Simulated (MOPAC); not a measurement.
# C2H7GaSe (SMILES [CH3][Ga]([CH3])[SeH]) at PM6-D3

Aim: the adiabatic ionisation energy of C2H7GaSe at PM6-D3, from 2 runs. 

The results are computed with MOPAC 23.2.5.

3 further runs of the same task are left out: 2 that didn't finish, 1 set aside as unsound or not needed.

### 1 Starting point

C2H7GaSe: 11 atoms, total charge 0, spin state singlet. SMILES: `[CH3][Ga]([CH3])[SeH]`. All atoms were displaced at random from a relaxed shape. The run starts from this shape.

Bond lengths: C1–Ga2 1.949 Å, Ga2–C3 1.966 Å, Ga2–Se4 2.333 Å, C1–H5 1.072 Å, C1–H6 1.121 Å, C1–H7 1.085 Å, C3–H8 1.084 Å, C3–H9 1.091 Å, C3–H10 1.105 Å, Se4–H11 1.468 Å. Some angles: C1–Ga2–C3 126.0°, C1–Ga2–Se4 119.1°, C3–Ga2–Se4 115.0°, Ga2–C1–H5 110.4°, Ga2–C1–H6 110.9°, Ga2–C1–H7 112.8°, Ga2–C3–H8 110.9°, Ga2–C3–H9 112.7°, Ga2–C3–H10 109.3°, Ga2–Se4–H11 94.0°.

### 2 A structure relaxation at PM6-D3

mol.mop

```
PM6-D3 GNORM=0.01 MULLIK DISP BONDS CYCLES=300 THREADS=1 AUX(PRECISION=6)
PM6-D3 optimise

C     -0.717110     1.349002    -0.763254
Ga     0.030400    -0.323184    -0.097181
C      1.009074    -0.558622     1.592143
Se    -0.252600    -2.269735    -1.351542
H     -1.723944     1.473643    -0.416373
H     -0.775631     1.343391    -1.883016
H     -0.140842     2.216742    -0.461196
H      0.414952    -0.219983     2.433242
H      1.322646    -1.590548     1.757406
H      1.916682     0.071798     1.580408
H     -0.985170    -1.592151    -2.428691
```

Command:

```sh
mopac mol.mop
```

mol.out:

```text
MOPAC v23.2.5
PM6-D3 CALCULATION RESULTS
[...]
 *  GNORM      - EXIT WHEN GRADIENT NORM DROPS BELOW 0.010
[...]
           Empirical Formula: C2 H7 Ga Se  =    11 atoms
      MOLECULAR POINT GROUP   :   C1
[...]
 CYCLE:     1 TIME:   0.008 TIME LEFT:  2.00D  GRAD.:   170.581 HEAT:  29.10417
[...]
 CYCLE:   122 TIME:   0.000 TIME LEFT:  2.00D  GRAD.:     0.074 HEAT:  14.99995
[...]
     SCF FIELD WAS ACHIEVED
[...]
                              SUM =         14.99995 KCAL/MOL = FINAL HEAT OF FORMATION
          TOTAL ENERGY            =       -540.70540 EV
          ELECTRONIC ENERGY       =      -1722.69065 EV
          CORE-CORE REPULSION     =       1181.98525 EV
          COSMO AREA              =        142.46 SQUARE ANGSTROMS
          COSMO VOLUME            =        131.61 CUBIC ANGSTROMS
          GRADIENT NORM           =          0.07431          =       0.02240 PER ATOM
          IONIZATION POTENTIAL    =          8.571029 EV
          HOMO LUMO ENERGIES (EV) =         -8.571 -0.380
          NO. OF FILLED LEVELS    =         12
          MOLECULAR WEIGHT        =        179.7723         POINT GROUP:  C1
[...]
                             CARTESIAN COORDINATES
   1    C       -0.716997448     1.386091380    -0.733435795
   2   Ga        0.050981060    -0.261678322    -0.036144452
   3    C        1.061879318    -0.476834897     1.611387833
   4   Se       -0.302776745    -2.403201243    -1.445987816
   5    H       -1.817061930     1.328439558    -0.781658159
   6    H       -0.363838115     1.601602989    -1.754967665
   7    H       -0.461105060     2.255092240    -0.106925853
   8    H        0.511454781    -0.060542024     2.471506693
   9    H        1.286842180    -1.529498007     1.843032822
  10    H        2.025967088     0.056667714     1.550242856
  11    H       -1.063318114    -1.689526675    -2.480574873
           Empirical Formula: C2 H7 Ga Se  =    11 atoms
[...]
              NET ATOMIC CHARGES AND DIPOLE CONTRIBUTIONS
  ATOM NO.   TYPE          CHARGE      No. of ELECS.   s-Pop       p-Pop
    1          C          -0.529994        4.5300     1.08430     3.44569
    2         Ga           0.135454        2.8645     1.29594     1.56861
    3          C          -0.518740        4.5187     1.08349     3.43525
    4         Se          -0.199776        6.1998     1.99127     4.20851
    5          H           0.173128        0.8269     0.82687
    6          H           0.172227        0.8278     0.82777
    7          H           0.170063        0.8299     0.82994
    8          H           0.171173        0.8288     0.82883
    9          H           0.172763        0.8272     0.82724
   10          H           0.172773        0.8272     0.82723
   11          H           0.080928        0.9191     0.91907
 DIPOLE           X         Y         Z       TOTAL
 POINT-CHG.     0.071     2.138     0.911     2.325
 HYBRID        -0.216     0.426    -0.215     0.524
 SUM           -0.145     2.564     0.695     2.661
[...]
 * JOB ENDED NORMALLY *
[...]
```

Wall time 0.38 s (1 thread of Arm Neoverse V2, shared host).

Step by step:

```csv
step,energy from the first frame kept (eV),largest force (eV/Å)
0,0.0000,5.1774
5,-0.5802,0.7385
10,-0.6061,0.0502
15,-0.6082,0.0421
20,-0.6099,0.0133
25,-0.6099,0.0085
30,-0.6100,0.0044
35,-0.6100,0.0061
40,-0.6101,0.0043
45,-0.6101,0.0093
50,-0.6104,0.0342
55,-0.6107,0.0122
60,-0.6109,0.0477
65,-0.6112,0.0091
70,-0.6113,0.0132
75,-0.6114,0.0091
80,-0.6114,0.0040
85,-0.6114,0.0189
90,-0.6114,0.0193
95,-0.6115,0.0396
100,-0.6115,0.0042
105,-0.6116,0.0239
110,-0.6116,0.0006
115,-0.6116,0.0021
120,-0.6116,0.0008
121,-0.6116,0.0023
```

After the run. Bond lengths: C1–Ga2 1.947 Å, Ga2–C3 1.945 Å, Ga2–Se4 2.588 Å, C1–H5 1.103 Å, C1–H6 1.102 Å, C1–H7 1.101 Å, C3–H8 1.103 Å, C3–H9 1.101 Å, C3–H10 1.104 Å, Se4–H11 1.469 Å. Some angles: C1–Ga2–C3 127.0°, C1–Ga2–Se4 116.8°, C3–Ga2–Se4 116.2°, Ga2–C1–H5 111.4°, Ga2–C1–H6 111.8°, Ga2–C1–H7 111.9°, Ga2–C3–H8 111.1°, Ga2–C3–H9 113.0°, Ga2–C3–H10 110.7°, Ga2–Se4–H11 93.0°.

### 3 The doublet cation: a structure relaxation at PM6-D3

mol.mop

```
PM6-D3 DOUBLET CYCLES=300 GNORM=0.05 DISP CHARGE=1 UHF AUX(PRECISION=6) T=10M THREADS=1
C2H7GaSe charge 1

C -0.716997 1 1.386091 1 -0.733436 1
Ga 0.050981 1 -0.261678 1 -0.036144 1
C 1.061879 1 -0.476835 1 1.611388 1
Se -0.302777 1 -2.403201 1 -1.445988 1
H -1.817062 1 1.328440 1 -0.781658 1
H -0.363838 1 1.601603 1 -1.754968 1
H -0.461105 1 2.255092 1 -0.106926 1
H 0.511455 1 -0.060542 1 2.471507 1
H 1.286842 1 -1.529498 1 1.843033 1
H 2.025967 1 0.056668 1 1.550243 1
H -1.063318 1 -1.689527 1 -2.480575 1
```

Command:

```sh
mopac mol.mop
```

mol.out (excerpt; [...] marks lines left out):

```text
MOPAC v23.2.5
PM6-D3 CALCULATION RESULTS
[...]
 *  GNORM      - EXIT WHEN GRADIENT NORM DROPS BELOW 0.050
[...]
           Empirical Formula: C2 H7 Ga Se  =    11 atoms
      MOLECULAR POINT GROUP   :   C1
[...]
 CYCLE:     1 TIME:   0.008 TIME LEFT: 10.00M  GRAD.:    71.770 HEAT:  204.3445
[...]
 CYCLE:    33 TIME:   0.000 TIME LEFT: 10.00M  GRAD.:     0.045 HEAT:  199.4863
[...]
     SCF FIELD WAS ACHIEVED
[...]
                              SUM =        199.48625 KCAL/MOL = FINAL HEAT OF FORMATION
          TOTAL ENERGY            =       -532.70331 EV
          ELECTRONIC ENERGY       =      -1703.32481 EV
          CORE-CORE REPULSION     =       1170.62150 EV
          COSMO AREA              =        142.90 SQUARE ANGSTROMS
          COSMO VOLUME            =        132.27 CUBIC ANGSTROMS
          GRADIENT NORM           =          0.04543          =       0.01370 PER ATOM
          IONIZATION POTENTIAL    =         14.216135 EV
          ALPHA SOMO LUMO (EV)    =        -14.880 -5.303
          BETA  SOMO LUMO (EV)    =        -14.216 -7.373
          NO. OF ALPHA ELECTRONS  =         12
          NO. OF BETA  ELECTRONS  =         11
          MOLECULAR WEIGHT        =        179.7723         POINT GROUP:  Cs
[...]
                             CARTESIAN COORDINATES
[...]
              NET ATOMIC CHARGES AND DIPOLE CONTRIBUTIONS
  ATOM NO.   TYPE          CHARGE      No. of ELECS.   s-Pop       p-Pop
    1          C          -0.544138        4.5441     1.09096     3.45318
    2         Ga           0.350286        2.6497     1.31847     1.33124
    3          C          -0.530268        4.5303     1.09062     3.43965
    4         Se           0.365178        5.6348     1.99009     3.64474
    5          H           0.205108        0.7949     0.79489
    6          H           0.202085        0.7979     0.79792
    7          H           0.215548        0.7845     0.78445
    8          H           0.213409        0.7866     0.78659
    9          H           0.199242        0.8008     0.80076
   10          H           0.213243        0.7868     0.78676
   11          H           0.110308        0.8897     0.88969
 DIPOLE           X         Y         Z       TOTAL
 POINT-CHG.    -0.232     0.798    -0.078     0.835
 HYBRID        -0.298     0.150    -0.448     0.559
 SUM           -0.530     0.948    -0.527     1.207
[...]
                    (S**2)  =    0.764543
[...]
 * JOB ENDED NORMALLY *
[...]
```

Wall time 0.14 s (1 thread of Arm Neoverse V2, shared host).

Steps, from the record of the run:

```csv
step,energy from the first frame kept (eV),largest force (eV/Å)
0,0.0000,2.4216
2,-0.1471,0.7942
4,-0.1695,0.2866
6,-0.1804,0.1533
8,-0.1875,0.1973
10,-0.1953,0.1182
12,-0.2003,0.1127
14,-0.2060,0.0999
16,-0.2090,0.0678
18,-0.2103,0.0301
20,-0.2105,0.0132
22,-0.2105,0.0132
24,-0.2106,0.0156
26,-0.2106,0.0119
28,-0.2107,0.0050
30,-0.2107,0.0064
32,-0.2107,0.0011
```

After the run. Bond lengths: C1–Ga2 1.921 Å, Ga2–C3 1.919 Å, Ga2–Se4 2.784 Å, C1–H5 1.109 Å, C1–H6 1.108 Å, C1–H7 1.114 Å, C3–H8 1.114 Å, C3–H9 1.105 Å, C3–H10 1.114 Å, Se4–H11 1.474 Å. Some angles: C1–Ga2–C3 143.2°, C1–Ga2–Se4 108.9°, C3–Ga2–Se4 107.9°, Ga2–C1–H5 113.3°, Ga2–C1–H6 114.0°, Ga2–C1–H7 110.7°, Ga2–C3–H8 110.9°, Ga2–C3–H9 115.8°, Ga2–C3–H10 111.0°, Ga2–Se4–H11 94.5°.

### 4 Outcome

At PM6-D3:

```
                                                               quantity           value
                                 run 1, PM6-D3: total energy at the end    -19.87056 Eh
                                           run 1, PM6-D3: dipole moment          2.66 D
                                             run 1, PM6-D3: HOMO energy        -8.57 eV
                                             run 1, PM6-D3: LUMO energy        -0.38 eV
                                           run 1, PM6-D3: HOMO–LUMO gap         8.19 eV
                                       run 1, PM6-D3: dispersion energy    -6.19 kJ/mol
                                       run 1, PM6-D3: heat of formation   15.0 kcal/mol
                                doublet cation: total energy at the end    -19.57649 Eh
                             doublet cation: HOMO energy (over α and β)       -14.22 eV
                             doublet cation: LUMO energy (over α and β)        -7.37 eV
                                      doublet cation: dispersion energy    -6.38 kJ/mol
                                      doublet cation: heat of formation  199.5 kcal/mol
                                                   doublet cation: ⟨S²⟩           0.765
adiabatic ionisation energy (to the doublet cation, no zero-point term)        8.000 eV
```

What this shows: The adiabatic ionisation energy (to the doublet cation, no zero-point term) is 8.00 eV (184 kcal/mol). The optimisation (run 1, PM6-D3) took 121 steps and changed the energy by -0.612 eV. The optimisation (doublet cation) took 32 steps and changed the energy by -0.211 eV.
